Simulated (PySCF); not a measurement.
**C4H8OSe: a tour of settings**

Aim: see how C4H8OSe (`C=C(CO)[Se]C`) answers to the choice of functional, basis, grid and SCF options.

Computed with PySCF 2.14.0, with density-fitted response routines of our own, on a single molecule, in the gas phase or a continuum. Atoms count from 0, in the outputs and in this text.

### Step 1. The starting structure

14 atoms, charge 0, multiplicity 1; geometry from: GFN2-xTB.

Bonds of the start (Å): C0–C1 1.32, C1–C2 1.51, C2–O3 1.40, C1–Se4 1.93, Se4–C5 1.94, C0–H6 1.08, C0–H7 1.08, C2–H8 1.09, C2–H9 1.10, O3–H10 0.97, C5–H11 1.09, C5–H12 1.09, C5–H13 1.09.

### Step 2. Nuclear shieldings: wB97X/aug-cc-pVDZ

The job: settings as JSON, then the geometry in Å.

```
{"job": {"kind": "nmr", "xc": "wB97X", "basis": "aug-cc-pVDZ", "pop": false, "grid": 1, "scf": {"conv": 1e-07}}, "charge": 0, "multiplicity": 1}
C     -0.331707    -1.381271    -0.058908
C     -0.519593    -0.169581     0.437662
C     -1.875493     0.399657     0.773783
O     -2.199234     1.540317     0.021160
Se     0.909836     1.064648     0.813489
C      2.448060     0.082166     0.142729
H     -1.168835    -2.030316    -0.253459
H      0.640730    -1.779661    -0.289539
H     -2.648664    -0.337602     0.545365
H     -1.912148     0.625332     1.852842
H     -1.537639     2.223935     0.190338
H      2.312992    -0.118843    -0.917344
H      2.566308    -0.839830     0.706595
H      3.314710     0.720577     0.293145
```

Method: GIAO wB97X/aug-cc-pVDZ NMR shielding, non-relativistic, gas phase.

On the command line:

```
OMP_NUM_THREADS=1 python probes_run.py task.json out
```

One launch serves the whole session: the jobs run in the order shown.

What it wrote:

```text
final grid: 53008 points
cycle   1  E = -2633.8746162597  dE = -3.467e-02  |g| = 6.026e-01  |ddm| = 1.071e+01
cycle   2  E = -2633.8822211447  dE = -7.605e-03  |g| = 6.386e-01  |ddm| = 1.872e+00
cycle   3  E = -2633.9551012790  dE = -7.288e-02  |g| = 4.781e-02  |ddm| = 8.397e-01
cycle   4  E = -2633.9557952555  dE = -6.940e-04  |g| = 1.772e-02  |ddm| = 2.175e-01
cycle   5  E = -2633.9558972805  dE = -1.020e-04  |g| = 7.022e-03  |ddm| = 8.678e-02
cycle   6  E = -2633.9559141810  dE = -1.690e-05  |g| = 1.920e-03  |ddm| = 2.438e-02
cycle   7  E = -2633.9559158648  dE = -1.684e-06  |g| = 8.135e-04  |ddm| = 8.475e-03
cycle   8  E = -2633.9559162317  dE = -3.669e-07  |g| = 2.614e-04  |ddm| = 4.116e-03
cycle   9  E = -2633.9559162732  dE = -4.146e-08  |g| = 6.206e-05  |ddm| = 1.428e-03
converged SCF energy = -2633.9559162732

GIAO shielding tensors (ppm)
atom      isotropic    diamagn.    paramagn.     s11        s22        s33       span
  0 C       91.879     225.451    -133.571     -2.149    102.980    174.807    176.955
  1 C       40.634     175.431    -134.797    -59.272     38.065    143.107    202.379
  2 C      132.547     233.308    -100.761    110.445    130.477    156.719     46.273
  3 O      296.033     377.558     -81.525    276.449    281.938    329.711     53.262
  4 Se    1762.851    2975.885   -1213.034   1400.573   1643.186   2244.794    844.221
  5 C      186.075     188.197      -2.121    176.113    184.438    197.676     21.563
  6 H       26.280      40.054     -13.774     23.607     24.810     30.423      6.816
  7 H       27.001      35.250      -8.248     23.681     24.879     32.444      8.763
  8 H       27.525      37.945     -10.420     23.237     27.877     31.463      8.226
  9 H       27.332      29.597      -2.265     23.834     26.846     31.316      7.482
 10 H       30.939      29.651       1.288     20.269     32.044     40.505     20.236
 11 H       29.838      25.470       4.368     24.391     26.979     38.143     13.752
 12 H       29.714      28.053       1.660     24.484     26.853     37.804     13.320
 13 H       30.032      33.965      -3.933     24.526     27.015     38.554     14.028
```

It took 52 s on 1 thread of Arm Neoverse N1, shared host; peak memory 1 GiB.

Shifts follow as δ = σ(reference) − σ, with reference shieldings (ppm) from runs at the same level and on the same kind of geometry: 1H TMS 31.98, 13C TMS 199.8, 17O H2O 338.7. The references are single molecules in the gas phase, so shifts against H2O, NH3, PH3, H3PO4 or CFCl3 are not on the usual liquid scales and can be off by tens of ppm. Atoms listed in one row are averaged.

| atoms | environment | σ (ppm) | δ (ppm) |
| --- | --- | --- | --- |
| C1 | fully substituted alkene carbon | 40.6 | 159.2 |
| C0 | terminal =CH2 carbon | 91.9 | 108.0 |
| C2 | allylic sp3 CH2 bonded to O | 132.5 | 67.3 |
| C5 | methyl carbon bonded to Se | 186.1 | 13.8 |
| H6 | hydrogen on a terminal =CH2 carbon | 26.28 | 5.70 |
| H7 | hydrogen on a terminal =CH2 carbon | 27.00 | 4.98 |
| H8, H9 | hydrogen on an allylic sp3 CH2 bonded to O | 27.43 | 4.55 |
| H11, H12, H13 | hydrogen on a methyl carbon bonded to Se | 29.86 | 2.12 |
| H10 | hydrogen on an alcohol oxygen | 30.94 | 1.04 |
| O3 | alcohol oxygen | 296.0 | 42.7 |
| Se4 | selenium bonded to 2 C | 1763 | – |

### Step 3. Nuclear shieldings: B97-D/pcSseg-1 in tetrahydrofuran

Same as in step 2 but for these lines:

```diff
@@ -1,2 +1,2 @@
-{"job": {"kind": "nmr", "xc": "wB97X", "basis": "aug-cc-pVDZ", "pop": false, "grid": 1, "scf": {"conv": 1e-07}}, "charge": 0, "multiplicity": 1}
+{"job": {"kind": "nmr", "xc": "B97-D", "basis": "pcSseg-1", "solvent": "tetrahydrofuran", "pop": true, "scf": {"guess": "vsap", "aux": "def2-universal-jkfit"}}, "charge": 0, "multiplicity": 1}
 C     -0.331707    -1.381271    -0.058908
```

Method: GIAO B97-D/pcSseg-1 NMR shielding, non-relativistic, IEF-PCM tetrahydrofuran.

What it wrote:

```text
final grid: 112096 points
cycle   1  E = -2628.8460618777  dE =  4.347e+00  |g| = 4.157e+00  |ddm| = 1.365e+01
cycle   2  E = -2604.2411713036  dE =  2.460e+01  |g| = 9.454e+00  |ddm| = 1.632e+01
cycle   3  E = -2632.9573741281  dE = -2.872e+01  |g| = 2.717e+00  |ddm| = 9.408e+00
cycle   4  E = -2634.1300389686  dE = -1.173e+00  |g| = 1.443e+00  |ddm| = 2.904e+00
cycle   5  E = -2634.7612711366  dE = -6.312e-01  |g| = 2.660e-01  |ddm| = 1.561e+00
cycle   6  E = -2634.7551973368  dE =  6.074e-03  |g| = 2.889e-01  |ddm| = 4.896e-01
cycle   7  E = -2634.7759438898  dE = -2.075e-02  |g| = 6.997e-02  |ddm| = 2.953e-01
cycle   8  E = -2634.7771088967  dE = -1.165e-03  |g| = 2.309e-02  |ddm| = 7.937e-02
cycle   9  E = -2634.7771589644  dE = -5.007e-05  |g| = 1.674e-02  |ddm| = 2.897e-02
cycle  10  E = -2634.7772289659  dE = -7.000e-05  |g| = 3.580e-03  |ddm| = 1.484e-02
cycle  11  E = -2634.7772316989  dE = -2.733e-06  |g| = 1.042e-03  |ddm| = 3.406e-03
cycle  12  E = -2634.7772319399  dE = -2.410e-07  |g| = 2.211e-04  |ddm| = 9.104e-04
cycle  13  E = -2634.7772319479  dE = -8.026e-09  |g| = 4.947e-05  |ddm| = 2.501e-04
cycle  14  E = -2634.7772319483  dE = -4.534e-10  |g| = 1.052e-05  |ddm| = 5.716e-05
converged SCF energy = -2634.7772319483

GIAO shielding tensors (ppm)
atom      isotropic    diamagn.    paramagn.     s11        s22        s33       span
  0 C       74.968     254.619    -179.651    -15.132     84.688    155.349    170.481
  1 C       20.596     261.470    -240.874    -72.460     19.075    115.173    187.633
  2 C      108.099     242.358    -134.259     85.387    105.540    133.372     47.985
  3 O      282.255     390.258    -108.003    253.236    266.325    327.204     73.968
  4 Se    1483.143    3002.441   -1519.298   1098.707   1376.852   1973.871    875.164
  5 C      165.222     248.845     -83.623    154.476    160.360    180.830     26.354
  6 H       26.093      31.535      -5.442     23.139     24.767     30.372      7.234
  7 H       27.003      33.747      -6.744     23.661     25.028     32.321      8.660
  8 H       27.339      28.926      -1.586     23.086     27.640     31.292      8.205
  9 H       26.942      28.581      -1.638     23.102     26.707     31.018      7.916
 10 H       30.610      32.532      -1.922     19.996     31.703     40.131     20.135
 11 H       29.489      31.314      -1.826     23.973     26.660     37.834     13.861
 12 H       29.343      30.333      -0.991     24.032     26.542     37.453     13.421
 13 H       29.571      28.291       1.280     24.081     26.649     37.982     13.901
```

Wall time 34 s (1 thread of Arm Neoverse N1, shared host); peak memory 0.81 GiB.

In short: δ C1 161.9, C0 107.5, C2 74.4, C5 17.3, H6 5.74, H7 4.83 ppm.

### Step 4. Shielding tensors: PBE0/def2-SVP

Same as in step 3 but for these lines:

```diff
@@ -1,4 +1,4 @@
-{"job": {"kind": "nmr", "xc": "B97-D", "basis": "pcSseg-1", "solvent": "tetrahydrofuran", "pop": true, "scf": {"guess": "vsap", "aux": "def2-universal-jkfit"}}, "charge": 0, "multiplicity": 1}
+{"job": {"kind": "nmr", "xc": "PBE0", "basis": "def2-SVP", "pop": true, "scf": {"max_cycle": 52}}, "charge": 0, "multiplicity": 1}
 C     -0.331707    -1.381271    -0.058908
-C     -0.519593    -0.169581     0.437662
+C     -0.575959     0.193926     0.586633
 C     -1.875493     0.399657     0.773783
```

With the program's defaults for keys left out, this is: GIAO PBE0/def2-SVP NMR shielding, non-relativistic, gas phase.

What it wrote:

```text
final grid: 112096 points
cycle   1  E = -2632.7262999583  dE = -1.080e-01  |g| = 6.475e-01  |ddm| = 3.957e+00
cycle   2  E = -2632.5769304183  dE =  1.494e-01  |g| = 1.018e+00  |ddm| = 1.988e+00
cycle   3  E = -2632.7874441982  dE = -2.105e-01  |g| = 2.927e-01  |ddm| = 1.462e+00
cycle   4  E = -2632.8114946045  dE = -2.405e-02  |g| = 8.164e-02  |ddm| = 3.738e-01
cycle   5  E = -2632.8131904864  dE = -1.696e-03  |g| = 1.844e-02  |ddm| = 9.363e-02
cycle   6  E = -2632.8132693199  dE = -7.883e-05  |g| = 6.962e-03  |ddm| = 2.963e-02
cycle   7  E = -2632.8132837543  dE = -1.443e-05  |g| = 1.579e-03  |ddm| = 1.131e-02
cycle   8  E = -2632.8132843731  dE = -6.188e-07  |g| = 2.940e-04  |ddm| = 2.117e-03
cycle   9  E = -2632.8132843924  dE = -1.927e-08  |g| = 1.365e-04  |ddm| = 4.950e-04
cycle  10  E = -2632.8132843973  dE = -4.873e-09  |g| = 3.154e-05  |ddm| = 1.867e-04
cycle  11  E = -2632.8132843975  dE = -2.437e-10  |g| = 7.911e-06  |ddm| = 4.378e-05
converged SCF energy = -2632.8132843975

GIAO shielding tensors (ppm)
atom      isotropic    diamagn.    paramagn.     s11        s22        s33       span
  0 C       12.803     252.336    -239.533   -161.682     81.518    118.572    280.254
  1 C      -20.464     262.320    -282.784   -251.930     16.678    173.860    425.790
  2 C      140.554     243.395    -102.841    122.397    125.607    173.658     51.261
  3 O      279.733     387.988    -108.255    224.829    290.996    323.372     98.543
  4 Se    1659.765    2995.450   -1335.685   1400.297   1583.077   1995.921    595.624
  5 C      172.255     248.777     -76.522    154.376    166.723    195.666     41.290
  6 H       23.476      33.071      -9.594     13.988     26.147     30.294     16.307
  7 H       24.178      34.767     -10.589     13.739     24.400     34.395     20.657
  8 H       26.375      29.192      -2.817     22.225     25.212     31.688      9.462
  9 H       26.409      27.787      -1.378     23.534     25.622     30.071      6.537
 10 H       31.935      33.044      -1.109     21.611     32.804     41.391     19.780
 11 H       29.103      31.433      -2.331     24.260     26.131     36.917     12.657
 12 H       28.984      30.530      -1.546     24.266     25.955     36.731     12.465
 13 H       29.513      29.159       0.355     24.477     26.971     37.092     12.615
```

Wall time 29 s (1 thread of Arm Neoverse N1, shared host); peak memory 0.87 GiB.

The run ended normally, but its values are not to be used for the molecule: one atom of the first bond was moved so that the bond is 1.3 times as long. Its HOMO lies at -5.21 eV, against -8.47 eV in step 2 (wB97X/aug-cc-pVDZ), a different level, so the two don't compare directly.

(Part 1 of 2 ends here.)
